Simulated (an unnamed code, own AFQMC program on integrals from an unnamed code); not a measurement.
# GeH₂ (triplet): quantum Monte Carlo beside coupled cluster at distance Ge1–H2 = 2.895 Å, cc-pVDZ, part 3 of 3

unnamed code, Gaussian basis, and an in-house AFQMC program on its integrals; all values are calculated; cc-pVDZ, frozen cores.

## 17. Phaseless AFQMC, CISD trial on UHF

It reads the integrals that the CCSD(T) run on this determinant wrote.

On the command line:

```bash
afqmc ham --method phaseless --trial cisd --walkers 110 --populations 1 --least-time 40 --time-step 0.005 --steps-per-block 50 --equilibration-blocks 40 --max-blocks 300 --target-error 0.00058 --factor-cut 1e-05 --start spin_pure --seed 9220 --release-times 0.24,0.5,1,1.5 --release-step 0.02 --release-every 4 --taylor-order 6
```

What it wrote:

```text
orbitals 23  electrons 4 2  factors 155 of 415
reference energy -2076.36138672 Eh
CCSD correlation -0.08255805 Eh in 17 cycles, weight of the determinant in the CISD state 0.9182
energy of the start -2076.443118 Eh
 block  time / (1/Eh)  mean weight  energy / Eh
     1     0.250  1.0006  -2076.443189
     2     0.500  0.9997  -2076.443571
     3     0.750  1.0002  -2076.444007
     4     1.000  1.0007  -2076.444313
     5     1.250  1.0001  -2076.444739
     6     1.500  0.9997  -2076.444347
     7     1.750  0.9999  -2076.445214
     8     2.000  1.0004  -2076.445182
     9     2.250  1.0003  -2076.445787
    10     2.500  1.0002  -2076.445381
    11     2.750  1.0004  -2076.445601
    16     4.000  0.9993  -2076.445817
    21     5.250  0.9999  -2076.446093
    26     6.500  1.0007  -2076.445338
    31     7.750  0.9998  -2076.445336
    36     9.000  0.9995  -2076.445621
    41    10.250  0.9999  -2076.445824
    46    11.500  1.0004  -2076.445910
    51    12.750  1.0008  -2076.445722
    56    14.000  1.0001  -2076.446562
    61    15.250  1.0007  -2076.446163
    66    16.500  0.9995  -2076.445277
    71    17.750  0.9997  -2076.446425
    76    19.000  0.9996  -2076.446065
    81    20.250  1.0008  -2076.446079
    86    21.500  0.9998  -2076.446278
    91    22.750  1.0003  -2076.445976
    96    24.000  1.0002  -2076.445241
   101    25.250  1.0005  -2076.445126
   106    26.500  0.9998  -2076.445305
   111    27.750  0.9985  -2076.445187
   116    29.000  0.9996  -2076.445966
   121    30.250  1.0009  -2076.445878
   126    31.500  1.0006  -2076.444936
   131    32.750  0.9990  -2076.446119
   136    34.000  1.0008  -2076.446460
   141    35.250  1.0003  -2076.445827
   146    36.500  1.0004  -2076.446406
   151    37.750  0.9999  -2076.446791
   156    39.000  1.0008  -2076.446380
   161    40.250  1.0003  -2076.445292
   166    41.500  0.9998  -2076.446505
   171    42.750  1.0005  -2076.445798
   176    44.000  0.9999  -2076.445204
   181    45.250  0.9998  -2076.446560
   186    46.500  0.9992  -2076.446386
   191    47.750  0.9993  -2076.446917
   196    49.000  0.9991  -2076.444549
blocks merged  error / Eh  count
     1  0.000050  160
     2  0.000060  80
     4  0.000073  40
     8  0.000092  20
    16  0.000085  10
released: time / (1/Eh)  energy / Eh  error  mean overlap
  0.24  -2076.446055  0.000086  1.0023
  0.50  -2076.446123  0.000080  1.0014
  1.00  -2076.446087  0.000097  1.0090
  1.50  -2076.446049  0.000093  1.0160
energy -2076.445973 +/- 0.000092 Eh
```

Energy -56502.9734 ± 0.0025 eV. The run doesn't count as converged. Caveats: constraint bias not in the error; error not settled.

## 18. Phaseless AFQMC, single-determinant trial on UHF

It reads the integrals that the CCSD(T) run on this determinant wrote.

On the command line:

```bash
afqmc ham --method phaseless --trial hf --walkers 220 --populations 1 --least-time 40 --time-step 0.005 --steps-per-block 20 --equilibration-blocks 160 --max-blocks 600 --target-error 0.00174 --factor-cut 1e-05 --start spin_pure --seed 3941 --taylor-order 6
```

What it wrote:

```text
orbitals 23  electrons 4 2  factors 155 of 415
reference energy -2076.36138672 Eh
CCSD correlation -0.08255805 Eh in 17 cycles, weight of the determinant in the CISD state 0.9182
energy of the start -2076.362416 Eh
 block  time / (1/Eh)  mean weight  energy / Eh
     1     0.100  1.0000  -2076.374829
     2     0.200  1.0006  -2076.385600
     3     0.300  1.0006  -2076.394890
     4     0.400  1.0007  -2076.400108
     5     0.500  1.0011  -2076.405969
     6     0.600  1.0006  -2076.410786
     7     0.700  1.0003  -2076.416384
     8     0.800  1.0004  -2076.419947
     9     0.900  1.0005  -2076.417797
    10     1.000  1.0001  -2076.417769
    15     1.500  1.0003  -2076.433199
    29     2.900  1.0000  -2076.445282
    43     4.300  1.0000  -2076.450175
    57     5.700  1.0001  -2076.445129
    71     7.100  1.0004  -2076.444623
    85     8.500  0.9999  -2076.438706
    99     9.900  0.9999  -2076.450511
   113    11.300  1.0017  -2076.450860
   127    12.700  0.9997  -2076.447960
   141    14.100  0.9995  -2076.452466
   155    15.500  0.9994  -2076.444650
   169    16.900  1.0002  -2076.434794
   183    18.300  1.0004  -2076.437965
   197    19.700  1.0002  -2076.442199
   211    21.100  1.0003  -2076.439593
   225    22.500  1.0000  -2076.451474
   239    23.900  0.9997  -2076.441668
   253    25.300  0.9997  -2076.446388
   267    26.700  0.9997  -2076.454272
   281    28.100  1.0006  -2076.450198
   295    29.500  0.9996  -2076.460819
   309    30.900  1.0009  -2076.453124
   323    32.300  0.9998  -2076.437808
   337    33.700  1.0000  -2076.445147
   351    35.100  1.0004  -2076.437819
   365    36.500  0.9998  -2076.443748
   379    37.900  0.9990  -2076.441477
   393    39.300  0.9992  -2076.443588
   407    40.700  0.9997  -2076.451481
   421    42.100  1.0006  -2076.446371
   435    43.500  1.0019  -2076.447048
   449    44.900  1.0014  -2076.442955
   463    46.300  0.9995  -2076.448614
   477    47.700  0.9998  -2076.435718
   491    49.100  0.9988  -2076.438144
   505    50.500  0.9993  -2076.441766
   519    51.900  1.0001  -2076.438733
   533    53.300  1.0000  -2076.441554
   547    54.700  0.9996  -2076.442765
blocks merged  error / Eh  count
     1  0.000311  400
     2  0.000416  200
     4  0.000552  100
     8  0.000711  50
    16  0.000875  25
    32  0.001109  12
energy -2076.444530 +/- 0.000875 Eh
```

Energy -56502.9341 ± 0.0238 eV. Caveats: constraint bias not in the error. The error still grows with block length (0.0194 to 0.0302 eV), so the bar may be too small.

## 19. Phaseless AFQMC, CISD trial on UHF (settings varied)

It reads the integrals that the CCSD(T) run on this determinant wrote.

On the command line:

```bash
afqmc ham --method phaseless --trial cisd --walkers 20 --populations 1 --least-time 40 --time-step 0.0025 --steps-per-block 50 --equilibration-blocks 48 --max-blocks 160 --target-error 0.00116 --factor-cut 1e-05 --start determinant --seed 1373 --release-times 0.2,0.4 --release-step 0.05 --release-every 8 --taylor-order 8
```

What it wrote:

```text
orbitals 23  electrons 4 2  factors 155 of 415
reference energy -2076.36138672 Eh
CCSD correlation -0.08255805 Eh in 17 cycles, weight of the determinant in the CISD state 0.9182
energy of the start -2076.443945 Eh
 block  time / (1/Eh)  mean weight  energy / Eh
     1     0.125  1.0000  -2076.443717
     2     0.250  1.0014  -2076.443662
     3     0.375  0.9997  -2076.443639
     4     0.500  0.9997  -2076.443692
     5     0.625  0.9997  -2076.443984
     6     0.750  1.0002  -2076.444077
     7     0.875  1.0000  -2076.443849
     8     1.000  0.9996  -2076.444638
     9     1.125  0.9985  -2076.444613
    10     1.250  0.9992  -2076.444779
    11     1.375  1.0000  -2076.444365
    16     2.000  1.0006  -2076.445031
    21     2.625  1.0006  -2076.446952
    26     3.250  1.0002  -2076.445042
    31     3.875  0.9995  -2076.446429
    36     4.500  1.0000  -2076.446328
    41     5.125  0.9993  -2076.446678
    46     5.750  0.9998  -2076.445479
    51     6.375  0.9999  -2076.444839
    56     7.000  0.9998  -2076.445166
    61     7.625  1.0002  -2076.445768
    66     8.250  0.9991  -2076.445462
    71     8.875  1.0001  -2076.444315
    76     9.500  1.0004  -2076.445125
    81    10.125  1.0008  -2076.447061
    86    10.750  1.0002  -2076.444363
    91    11.375  1.0004  -2076.445490
    96    12.000  0.9993  -2076.446744
   101    12.625  1.0008  -2076.446205
   106    13.250  0.9999  -2076.445733
   111    13.875  1.0011  -2076.443785
   116    14.500  0.9991  -2076.444122
   121    15.125  1.0001  -2076.444822
   126    15.750  0.9993  -2076.445762
   131    16.375  1.0000  -2076.447252
   136    17.000  0.9998  -2076.446831
   141    17.625  1.0005  -2076.449729
   146    18.250  0.9997  -2076.450135
   151    18.875  0.9998  -2076.448470
   156    19.500  0.9993  -2076.444691
   161    20.125  0.9997  -2076.445821
   166    20.750  1.0011  -2076.445661
   171    21.375  0.9980  -2076.445930
   176    22.000  1.0003  -2076.445637
   181    22.625  1.0001  -2076.446267
   186    23.250  1.0006  -2076.446595
   191    23.875  0.9992  -2076.446636
   196    24.500  1.0009  -2076.444915
   201    25.125  0.9994  -2076.446689
   206    25.750  1.0001  -2076.449131
blocks merged  error / Eh  count
     1  0.000139  160
     2  0.000183  80
     4  0.000234  40
     8  0.000284  20
    16  0.000314  10
released: time / (1/Eh)  energy / Eh  error  mean overlap
  0.20  -2076.446268  0.000367  0.9688
  0.40  -2076.446207  0.000335  0.9829
energy -2076.446132 +/- 0.000284 Eh
```

Energy -56502.9777 ± 0.0077 eV. The run doesn't count as converged. Caveats: constraint bias not in the error; error not settled; halves of the run differ.

## 20. Phaseless AFQMC, CISD trial on UHF (settings varied)

It reads the integrals that the CCSD(T) run on this determinant wrote.

On the command line:

```bash
afqmc ham --method phaseless --trial cisd --walkers 10 --populations 1 --least-time 40 --time-step 0.04 --steps-per-block 5 --equilibration-blocks 50 --max-blocks 300 --target-error 0.00116 --factor-cut 0.001 --start determinant --seed 7379 --taylor-order 6
```

What it wrote:

```text
orbitals 23  electrons 4 2  factors 96 of 415
reference energy -2076.36138672 Eh
CCSD correlation -0.08254396 Eh in 17 cycles, weight of the determinant in the CISD state 0.9183
energy of the start -2076.443931 Eh
 block  time / (1/Eh)  mean weight  energy / Eh
     1     0.200  1.0078  -2076.443657
     2     0.400  0.9805  -2076.443767
     3     0.600  0.9802  -2076.443833
     4     0.800  0.9913  -2076.444130
     5     1.000  1.0180  -2076.443741
     6     1.200  0.9922  -2076.443676
     7     1.400  0.9973  -2076.443891
     8     1.600  0.9617  -2076.444162
     9     1.800  0.9992  -2076.443632
    10     2.000  1.0139  -2076.443939
    13     2.600  0.9938  -2076.444118
    19     3.800  0.9715  -2076.445276
    25     5.000  0.9986  -2076.448118
    31     6.200  1.0108  -2076.444634
    37     7.400  1.0232  -2076.445900
    43     8.600  1.0056  -2076.445822
    49     9.800  0.9874  -2076.444406
    55    11.000  1.0044  -2076.446941
    61    12.200  1.0132  -2076.450284
    67    13.400  1.0339  -2076.445670
    73    14.600  1.0006  -2076.444595
    79    15.800  1.0102  -2076.442824
    85    17.000  1.0058  -2076.444536
    91    18.200  1.0227  -2076.442570
    97    19.400  1.0125  -2076.444142
   103    20.600  0.9942  -2076.443166
   109    21.800  1.0222  -2076.443317
   115    23.000  1.0039  -2076.451654
   121    24.200  0.9863  -2076.444637
   127    25.400  1.0091  -2076.443001
   133    26.600  1.0223  -2076.446049
   139    27.800  1.0106  -2076.442379
   145    29.000  1.0108  -2076.446056
   151    30.200  0.9907  -2076.446791
   157    31.400  0.9991  -2076.444601
   163    32.600  0.9993  -2076.444235
   169    33.800  1.0079  -2076.444134
   175    35.000  0.9857  -2076.445390
   181    36.200  0.9766  -2076.445657
   187    37.400  0.9844  -2076.447091
   193    38.600  0.9928  -2076.445529
   199    39.800  1.0037  -2076.446397
   205    41.000  0.9785  -2076.444118
   211    42.200  1.0068  -2076.444561
   217    43.400  0.9872  -2076.446541
   223    44.600  0.9900  -2076.445851
   229    45.800  1.0075  -2076.447315
   235    47.000  1.0079  -2076.445882
   241    48.200  1.0233  -2076.447527
   247    49.400  1.0338  -2076.447192
blocks merged  error / Eh  count
     1  0.000131  200
     2  0.000169  100
     4  0.000202  50
     8  0.000229  25
    16  0.000266  12
energy -2076.445481 +/- 0.000229 Eh
```

Energy -56502.9600 ± 0.0062 eV. Caveats: constraint bias not in the error.

## 21. AFQMC on the ladder

On the ROHF determinant, counted from full CI (exact for this spin and basis):

| level | energy (eV) | from full CI (meV) | statistical error (meV) |
| --- | --- | --- | --- |
| HF | -56500.5433 | +2431.8 |  |
| MP2 | -56502.3165 | +658.5 |  |
| CCSD | -56502.9142 | +60.8 |  |
| CCSD(T) | -56502.9573 | +17.7 |  |
| CCSDT(Q) | -56502.9749 | +0.1 |  |
| full CI | -56502.9751 | 0.0 |  |
| Phaseless AFQMC, CISD trial, step 0.005, 110 walkers | -56502.9617 | +13.4 | 3.3 |
| Phaseless AFQMC, CISD trial, step 0.04, 10 walkers | -56502.9553 | +19.8 | 5.7 |

The full CI on restricted orbitals is not used as the yardstick for these unrestricted rows.

On the UHF determinant, counted from CCSDT(Q) (a yardstick, not exact):

```
                                                             level  energy (eV)  from CCSDT(Q) (meV)  statistical error (meV)
                                                                HF  -56500.6717              +2306.5
                                                               MP2  -56502.3022               +676.0
                                                              CCSD  -56502.9182                +60.0
                                                           CCSD(T)  -56502.9603                +17.9
                                                          CCSDT(Q)  -56502.9782                  0.0
Phaseless AFQMC, single-determinant trial, step 0.005, 220 walkers  -56502.9341                +44.1                     23.8
                Phaseless AFQMC, CISD trial, step 0.04, 10 walkers  -56502.9600                +18.2                      6.2
```

The functionals' totals stand on their own zeros and serve differences with other points: PBE -56536.512 eV; r2SCAN -56544.839 eV; PBE0 -56538.025 eV; B3LYP -56546.649 eV; wB97M-V -56541.783 eV; B2PLYP -56533.778 eV.

## 22. Results

What follows sums up all 3 parts.

| quantity | value |
| --- | --- |
| CCSD(T) on ROHF from full CI | +17.7 meV |
| Phaseless AFQMC, CISD trial on ROHF from full CI | +13.4 ± 3.3 meV |
| CCSD(T) on UHF from CCSDT(Q) | +17.9 meV |
| Phaseless AFQMC, single-determinant trial on UHF from CCSDT(Q) | +44.1 ± 23.8 meV |

In words: On ROHF the phaseless walk with the CISD trial lies +13.4 meV from full CI, 4 times its error bar: mostly the bias of the constraint. Error bars are statistical and leave out the constraint, the time step and what remains of the start.
